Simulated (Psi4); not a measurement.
**CH7GaSi (SMILES [CH3][GaH][SiH3]): HF/STO-3G**

What is the energy change on altering one bond length of CH7GaSi at HF/STO-3G? 

The calculation is run with Psi4 1.11.

1 further run of the same task is left out (set aside as unsound or not needed).

**1. The molecule**

CH7GaSi: 10 atoms, total charge 0, spin state singlet. As SMILES, `[CH3][GaH][SiH3]`. The shape is that of a PBE0-D4/def2-TZVP optimisation.

Bond lengths: C1–Ga2 1.971 Å, Ga2–Si3 2.419 Å, C1–H4 1.090 Å, C1–H5 1.094 Å, C1–H6 1.093 Å, Ga2–H7 1.578 Å, Si3–H8 1.492 Å, Si3–H9 1.489 Å, Si3–H10 1.492 Å. Some angles: C1–Ga2–Si3 120.8°, C1–Ga2–H7 118.1°, Si3–Ga2–H7 121.0°, Ga2–C1–H4 113.1°, Ga2–C1–H5 109.2°, Ga2–C1–H6 110.1°, Ga2–Si3–H8 110.2°, Ga2–Si3–H9 114.2°, Ga2–Si3–H10 110.2°, H4–C1–H5 108.5°.

**2. A single-point energy at HF/STO-3G**

File job.json:

```json
{
  "schema_name": "qcschema_input",
  "schema_version": 1,
  "molecule": {
    "schema_name": "qcschema_molecule",
    "schema_version": 2,
    "symbols": ["C", "Ga", "Si", "H", "H", "H", "H", "H", "H", "H"],
    "geometry": [-2.12272936, 2.63446719, -1.17011842, 1.06108122, 1.24589643, 0.17631145, 1.48664754, -3.22254996, 1.04067218, -3.63639998, 1.24079417, -1.26687239, -1.78957064, 3.37391702, -3.07269468, -2.74803973, 4.22637248, -0.01077144, 3.32516209, 3.12674085, 0.65384524, 1.00344457, -4.71713435, -1.30164335, 4.01566801, -3.97012562, 2.02144004, -0.43784954, -4.03475425, 2.93531159],
    "molecular_charge": 0,
    "molecular_multiplicity": 1,
    "fix_symmetry": "c1",
    "fix_com": true,
    "fix_orientation": true
  },
  "driver": "energy",
  "model": {
    "method": "scf",
    "basis": "STO-3G"
  },
  "keywords": {
    "reference": "rhf",
    "puream": true,
    "e_convergence": 1e-09,
    "d_convergence": 1e-08,
    "scf_type": "pk"
  }
}
```

On the command line:

```bash
$ psi4 --qcschema job.json -n 1 --memory 2200MB
```

stdout:

```text
Psi4 1.11 release

   => Loading Basis Set <=

    Name: STO-3G
    Role: ORBITAL
    Keyword: BASIS

         ---------------------------------------------------------
                                   SCF
                              RHF Reference
                        1 Threads,   2098 MiB Core
         ---------------------------------------------------------

  ==> Geometry <==

    Molecular point group: c1
    Full point group: C1

    Geometry (in Bohr), charge = 0, multiplicity = 1:

       Center              X                  Y                   Z               Mass
    ------------   -----------------  -----------------  -----------------  -----------------
         C           -2.122729360000     2.634467190000    -1.170118420000    12.000000000000
         GA           1.061081220000     1.245896430000     0.176311450000    68.925573500000
         SI           1.486647540000    -3.222549960000     1.040672180000    27.976926534650
         H           -3.636399980000     1.240794170000    -1.266872390000     1.007825032230
         H           -1.789570640000     3.373917020000    -3.072694680000     1.007825032230
         H           -2.748039730000     4.226372480000    -0.010771440000     1.007825032230
         H            3.325162090000     3.126740850000     0.653845240000     1.007825032230
         H            1.003444570000    -4.717134350000    -1.301643350000     1.007825032230
         H            4.015668010000    -3.970125620000     2.021440040000     1.007825032230
         H           -0.437849540000    -4.034754250000     2.935311590000     1.007825032230

  Running in c1 symmetry.

  Rotational constants: A =      0.27063  B =      0.08711  C =      0.06827 [cm^-1]
  Rotational constants: A =   8113.14739  B =   2611.55491  C =   2046.77675 [MHz]
  Nuclear repulsion =  238.583028647494871

  Charge       = 0
  Multiplicity = 1
  Electrons    = 58
  Nalpha       = 29
  Nbeta        = 29

  ==> Algorithm <==

  SCF Algorithm Type is PK.
  DIIS enabled.
  MOM disabled.
  Fractional occupation disabled.
  Guess Type is SAD.
  Energy threshold   = 1.00e-09
  Density threshold  = 1.00e-08
  Integral threshold = 1.00e-12

  ==> Primary Basis <==

  Basis Set: STO-3G
    Blend: STO-3G
    Number of shells: 23
    Number of basis functions: 39
    Number of Cartesian functions: 40
    Spherical Harmonics?: true
    Max angular momentum: 2

  ==> Integral Setup <==

  Using in-core PK algorithm.
   Calculation information:
      Number of atoms:                  10
      Number of AO shells:              23
      Number of primitives:             69
      Number of atomic orbitals:        40
      Number of basis functions:        39

      Integral cutoff                 1.00e-12
      Number of threads:                 1

  Performing in-core PK
  Using 609180 doubles for integral storage.
  We computed 33160 shell quartets total.
  Whereas there are 38226 unique shell quartets.

  ==> DiskJK: Disk-Based J/K Matrices <==

    J tasked:                  Yes
    K tasked:                  Yes
    wK tasked:                  No
    Memory [MiB]:             1573
    Schwarz Cutoff:          1E-12

  Minimum eigenvalue in the overlap matrix is 2.3316150030E-01.
  Reciprocal condition number of the overlap matrix is 9.8992384302E-02.
    Using symmetric orthogonalization.

  ==> Pre-Iterations <==

  SCF Guess: Superposition of Atomic Densities via on-the-fly atomic UHF (no occupation information).

   -------------------------
    Irrep   Nso     Nmo
   -------------------------
     A         39      39
   -------------------------
    Total      39      39
   -------------------------

  ==> Iterations <==

                        Total Energy        Delta E     RMS |[F,P]|

   @RHF iter SAD: -2222.83528492932555   -2.22284e+03   0.00000e+00
   @RHF iter   1: -2227.16413864182596   -4.32885e+00   2.10410e-02 ADIIS/DIIS
   @RHF iter   2: -2222.90769436044911    4.25644e+00   9.27869e-02 ADIIS/DIIS
   @RHF iter   3: -2227.93559325718525   -5.02790e+00   3.22398e-03 ADIIS/DIIS
   @RHF iter   4: -2227.95204189983906   -1.64486e-02   8.04105e-04 ADIIS/DIIS
   @RHF iter   5: -2227.95342197697846   -1.38008e-03   2.72494e-04 ADIIS/DIIS
   @RHF iter   6: -2227.95362801055535   -2.06034e-04   1.03363e-04 ADIIS/DIIS
   @RHF iter   7: -2227.95368468031575   -5.66698e-05   7.21222e-05 DIIS
   @RHF iter   8: -2227.95373690302358   -5.22227e-05   6.21859e-05 DIIS
   @RHF iter   9: -2227.95379091629866   -5.40133e-05   5.81452e-05 DIIS
[... 26 lines of further cycles ...]
   @RHF iter  36: -2227.95411516444574   -3.33102e-09   2.49728e-06 DIIS
   @RHF iter  37: -2227.95411517095135   -6.50562e-09   1.11048e-06 DIIS
   @RHF iter  38: -2227.95411517112871   -1.77351e-10   3.65887e-07 DIIS
   @RHF iter  39: -2227.95411517130697   -1.78261e-10   8.40675e-08 DIIS
   @RHF iter  40: -2227.95411517119646    1.10504e-10   1.54348e-07 DIIS
   @RHF iter  41: -2227.95411517124649   -5.00222e-11   3.59729e-08 DIIS
   @RHF iter  42: -2227.95411517121101    3.54703e-11   2.85150e-08 DIIS
   @RHF iter  43: -2227.95411517122375   -1.27329e-11   2.43997e-08 DIIS
   @RHF iter  44: -2227.95411517126922   -4.54747e-11   1.71539e-08 DIIS
   @RHF iter  45: -2227.95411517125967    9.54969e-12   9.72752e-09 DIIS
  Energy and wave function converged.

  ==> Post-Iterations <==

    Orbital Energies [Eh]
    ---------------------

    Doubly Occupied:

       1A   -374.560265     2A    -67.950148     3A    -46.631678
       4A    -41.852647     5A    -41.848864     6A    -41.846979
       7A    -10.975813     8A     -5.934610     9A     -5.735453
      10A     -3.959908    11A     -3.959637    12A     -3.959447
      13A     -3.884778    14A     -3.877933    15A     -3.876993
      16A     -0.871797    17A     -0.668041    18A     -0.508227
      19A     -0.498665    20A     -0.494179    21A     -0.411809
      22A     -0.409274    23A     -0.365243    24A     -0.309890
      25A     -0.290234    26A     -0.276664    27A     -0.270213
      28A     -0.257811    29A     -0.250784

    Virtual:

      30A      0.174653    31A      0.370964    32A      0.478990
      33A      0.519267    34A      0.557344    35A      0.565271
      36A      0.644296    37A      0.727536    38A      0.762080
      39A      0.771405

    Final Occupation by Irrep:
              A
    DOCC [    29 ]
    NA   [    29 ]
    NB   [    29 ]

  @RHF Final Energy: -2227.95411517125967

   => Energetics <=

    Nuclear Repulsion Energy =            238.5830286474948707
    One-Electron Energy =               -3599.5982790256198314
    Two-Electron Energy =                1133.0611352068654014
    Total Energy =                      -2227.9541151712596729

Computation Completed

Properties will be evaluated at   0.000000,   0.000000,   0.000000 [a0]

Properties computed using the SCF density matrix

 Multipole Moments:

 ------------------------------------------------------------------------------------
     Multipole            Electronic (a.u.)      Nuclear  (a.u.)        Total (a.u.)
 ------------------------------------------------------------------------------------

 L = 1.  Multiply by 2.5417464519 to convert [e a0] to [Debye]
 Dipole X            :        -40.7070831           40.7026220           -0.0044611
 Dipole Y            :         -8.4912380            8.5597033            0.0684653
 Dipole Z            :        -12.9999473           12.9729700           -0.0269773
 Magnitude           :                                                    0.0737236

 ------------------------------------------------------------------------------------

	total time  =          1 seconds =       0.02 minutes

    Psi4 run time: 0:00:01.08
```

The result, in JSON:

```text
{
 "driver": "energy",
 "model": {
  "method": "scf",
  "basis": "STO-3G"
 },
 "success": true,
 "return_result": -2227.9541151712597,
 "properties": {
  "calcinfo_nbasis": 39,
  "calcinfo_nmo": 39,
  "calcinfo_nalpha": 29,
  "calcinfo_nbeta": 29,
  "calcinfo_natom": 10,
  "nuclear_repulsion_energy": 238.58302864749487,
  "return_energy": -2227.9541151712597,
  "scf_one_electron_energy": -3599.59827902562,
  "scf_two_electron_energy": 1133.0611352068654,
  "scf_dipole_moment": [-0.0044611397683169685, 0.06846530958064179, -0.02697730100764062],
  "scf_total_energy": -2227.9541151712597,
  "scf_iterations": 45
 }
}
```

Wall time 2.1 s (1 thread of AMD EPYC 7R43 (Zen 3), shared host); peak memory 0.2 GiB.

**3. The distorted shape, same level**

File calc.in:

```
memory 2200 MB

molecule mol {
  0 1
  C
  Ga 1 1.971329
  Si 2 2.418938 1 120.81586
  H 1 1.090013 2 113.13032 3 6.07986
  H 1 1.09446 4 108.48557 2 121.2633
  H 1 1.421401 4 108.98031 5 115.95912
  H 2 1.577949 1 118.14396 4 -174.35894
  H 3 1.492403 2 110.18468 7 -121.43833
  H 3 1.488928 8 107.61984 2 -125.05241
  H 3 1.492338 9 107.61854 8 114.73276
  symmetry c1
  no_reorient
  no_com
}

set basis STO-3G
set puream true
set e_convergence 1e-09
set d_convergence 1e-08
set scf_type pk

result, w = energy("hf", return_wfn=True)
```

On the command line:

```bash
$ psi4 -n 1 calc.in calc.out
```

calc.out:

```text
Psi4 1.11 release

   => Loading Basis Set <=

    Name: STO-3G
    Role: ORBITAL
    Keyword: BASIS

         ---------------------------------------------------------
                                   SCF
                              RHF Reference
                        1 Threads,   2098 MiB Core
         ---------------------------------------------------------

  ==> Geometry <==

    Molecular point group: c1
    Full point group: C1

    Geometry (in Angstrom), charge = 0, multiplicity = 1:

       Center              X                  Y                   Z               Mass
    ------------   -----------------  -----------------  -----------------  -----------------
         C            0.001795089057     0.553655487993    -2.049196161237    12.000000000000
         GA           0.001795089057     0.553655487993    -0.077867161237    68.925573500000
         SI           0.001795089057    -1.523772311687     1.161307880863    27.976926534650
         H           -0.104372692271    -0.443097241600    -2.477379227723     1.007825032230
         H            0.940281160213     0.987425759457    -2.408264312762     1.007825032230
         H           -1.046651577814     1.380339026135    -2.536776633871     1.007825032230
         H            0.012450879481     1.944995237660     0.666433316882     1.007825032230
         H            1.191120483895    -2.345107550038     0.789581844857     1.007825032230
         H            0.017562717769    -1.351296551726     2.640128384945     1.007825032230
         H           -1.204362821407    -2.330797734906     0.813506547419     1.007825032230

  Running in c1 symmetry.

  Rotational constants: A =      0.41591  B =      0.08662  C =      0.07480 [cm^-1]
  Rotational constants: A =  12468.58011  B =   2596.73718  C =   2242.50131 [MHz]
  Nuclear repulsion =  237.186896727889945

  Charge       = 0
  Multiplicity = 1
  Electrons    = 58
  Nalpha       = 29
  Nbeta        = 29

  ==> Algorithm <==

  SCF Algorithm Type is PK.
  DIIS enabled.
  MOM disabled.
  Fractional occupation disabled.
  Guess Type is SAD.
  Energy threshold   = 1.00e-09
  Density threshold  = 1.00e-08
  Integral threshold = 1.00e-12

  ==> Primary Basis <==

  Basis Set: STO-3G
    Blend: STO-3G
    Number of shells: 23
    Number of basis functions: 39
    Number of Cartesian functions: 40
    Spherical Harmonics?: true
    Max angular momentum: 2

  ==> Integral Setup <==

  Using in-core PK algorithm.
   Calculation information:
      Number of atoms:                  10
      Number of AO shells:              23
      Number of primitives:             69
      Number of atomic orbitals:        40
      Number of basis functions:        39

      Integral cutoff                 1.00e-12
      Number of threads:                 1

  Performing in-core PK
  Using 609180 doubles for integral storage.
  We computed 33119 shell quartets total.
  Whereas there are 38226 unique shell quartets.

  ==> DiskJK: Disk-Based J/K Matrices <==

    J tasked:                  Yes
    K tasked:                  Yes
    wK tasked:                  No
    Memory [MiB]:             1573
    Schwarz Cutoff:          1E-12

  Minimum eigenvalue in the overlap matrix is 2.5402610949E-01.
  Reciprocal condition number of the overlap matrix is 1.1343132319E-01.
    Using symmetric orthogonalization.

  ==> Pre-Iterations <==

  SCF Guess: Superposition of Atomic Densities via on-the-fly atomic UHF (no occupation information).

   -------------------------
    Irrep   Nso     Nmo
   -------------------------
     A         39      39
   -------------------------
    Total      39      39
   -------------------------

  ==> Iterations <==

                        Total Energy        Delta E     RMS |[F,P]|

   @RHF iter SAD: -2222.65147032621826   -2.22265e+03   0.00000e+00
   @RHF iter   1: -2227.08004310361048   -4.42857e+00   2.12051e-02 DIIS/ADIIS
   @RHF iter   2: -2217.69780122706788    9.38224e+00   1.19097e-01 ADIIS
   @RHF iter   3: -2227.87122496193342   -1.01734e+01   3.77588e-03 DIIS/ADIIS
   @RHF iter   4: -2227.89198246182013   -2.07575e-02   1.07378e-03 DIIS/ADIIS
   @RHF iter   5: -2227.89409591264621   -2.11345e-03   3.40361e-04 DIIS/ADIIS
   @RHF iter   6: -2227.89440571031082   -3.09798e-04   9.40189e-05 DIIS
   @RHF iter   7: -2227.89444744747607   -4.17372e-05   5.89279e-05 DIIS
   @RHF iter   8: -2227.89447985340485   -3.24059e-05   4.85884e-05 DIIS
   @RHF iter   9: -2227.89451044529415   -3.05919e-05   4.57313e-05 DIIS
[... 56 lines of further cycles ...]
   @RHF iter  66: -2227.89472328796319   -3.64547e-07   2.83588e-06 DIIS
   @RHF iter  67: -2227.89472338967153   -1.01708e-07   1.31257e-06 DIIS
   @RHF iter  68: -2227.89472331592697    7.37446e-08   3.53459e-06 DIIS
   @RHF iter  69: -2227.89472338909809   -7.31711e-08   1.81893e-06 DIIS
   @RHF iter  70: -2227.89472340388147   -1.47834e-08   8.70543e-07 DIIS
   @RHF iter  71: -2227.89472340026987    3.61160e-09   1.11890e-06 DIIS
   @RHF iter  72: -2227.89472340877728   -8.50741e-09   1.57956e-07 DIIS
   @RHF iter  73: -2227.89472340888642   -1.09139e-10   8.10581e-08 DIIS
   @RHF iter  74: -2227.89472340893235   -4.59295e-11   1.17512e-08 DIIS
   @RHF iter  75: -2227.89472340893417   -1.81899e-12   6.21113e-09 DIIS
  Energy and wave function converged.

  ==> Post-Iterations <==

    Orbital Energies [Eh]
    ---------------------

    Doubly Occupied:

       1A   -374.572879     2A    -67.952169     3A    -46.644069
       4A    -41.864400     5A    -41.861755     6A    -41.859703
       7A    -10.988908     8A     -5.936504     9A     -5.743695
      10A     -3.961808    11A     -3.961527    12A     -3.961350
      13A     -3.892274    14A     -3.886078    15A     -3.885586
      16A     -0.845284    17A     -0.669194    18A     -0.508187
      19A     -0.496325    20A     -0.423659    21A     -0.413111
      22A     -0.410255    23A     -0.364330    24A     -0.309618
      25A     -0.298912    26A     -0.291121    27A     -0.281036
      28A     -0.261616    29A     -0.250020

    Virtual:

      30A      0.172950    31A      0.363664    32A      0.458046
      33A      0.492891    34A      0.520400    35A      0.557232
      36A      0.564540    37A      0.648546    38A      0.744314
      39A      0.765266

    Final Occupation by Irrep:
              A
    DOCC [    29 ]
    NA   [    29 ]
    NB   [    29 ]

  @RHF Final Energy: -2227.89472340893417

   => Energetics <=

    Nuclear Repulsion Energy =            237.1868967278899447
    One-Electron Energy =               -3596.5724883906968898
    Two-Electron Energy =                1131.4908682538725770
    Total Energy =                      -2227.8947234089341691

Computation Completed

Properties will be evaluated at   0.000000,   0.000000,   0.000000 [a0]

Properties computed using the SCF density matrix

 Multipole Moments:

 ------------------------------------------------------------------------------------
     Multipole            Electronic (a.u.)      Nuclear  (a.u.)        Total (a.u.)
 ------------------------------------------------------------------------------------

 L = 1.  Multiply by 2.5417464519 to convert [e a0] to [Debye]
 Dipole X            :          0.2011068           -0.1935501            0.0075567
 Dipole Y            :          5.6857896           -5.6788129            0.0069767
 Dipole Z            :          1.8084496           -1.8207865           -0.0123369
 Magnitude           :                                                    0.0160617

 ------------------------------------------------------------------------------------

	total time  =          1 seconds =       0.02 minutes

    Psi4 run time: 0:00:01.32
```

Wall time 2.4 s (1 thread of AMD EPYC 7R43 (Zen 3), shared host); peak memory 0.2 GiB.

**4. Outcome**

Level: HF/STO-3G.

| quantity | value |
| --- | --- |
| first shape: total energy | -2227.95412 Eh |
| first shape: dipole moment | 0.19 D |
| first shape: HOMO energy | -6.82 eV |
| first shape: LUMO energy | 4.75 eV |
| first shape: HOMO–LUMO gap | 11.58 eV |
| distorted shape: total energy | -2227.89472 Eh |
| distorted shape: dipole moment | 0.04 D |
| distorted shape: HOMO energy | -6.80 eV |
| distorted shape: LUMO energy | 4.71 eV |
| distorted shape: HOMO–LUMO gap | 11.51 eV |
| energy change with the C1–H6 bond stretched from 1.093 to 1.421 Å | 1.616 eV |

With the C1–H6 bond stretched from 1.093 to 1.421 Å the energy rises by 1.62 eV (37 kcal/mol). The first shape isn't relaxed at this level, so the change isn't measured from a minimum. The minimal basis adds a large error of its own.
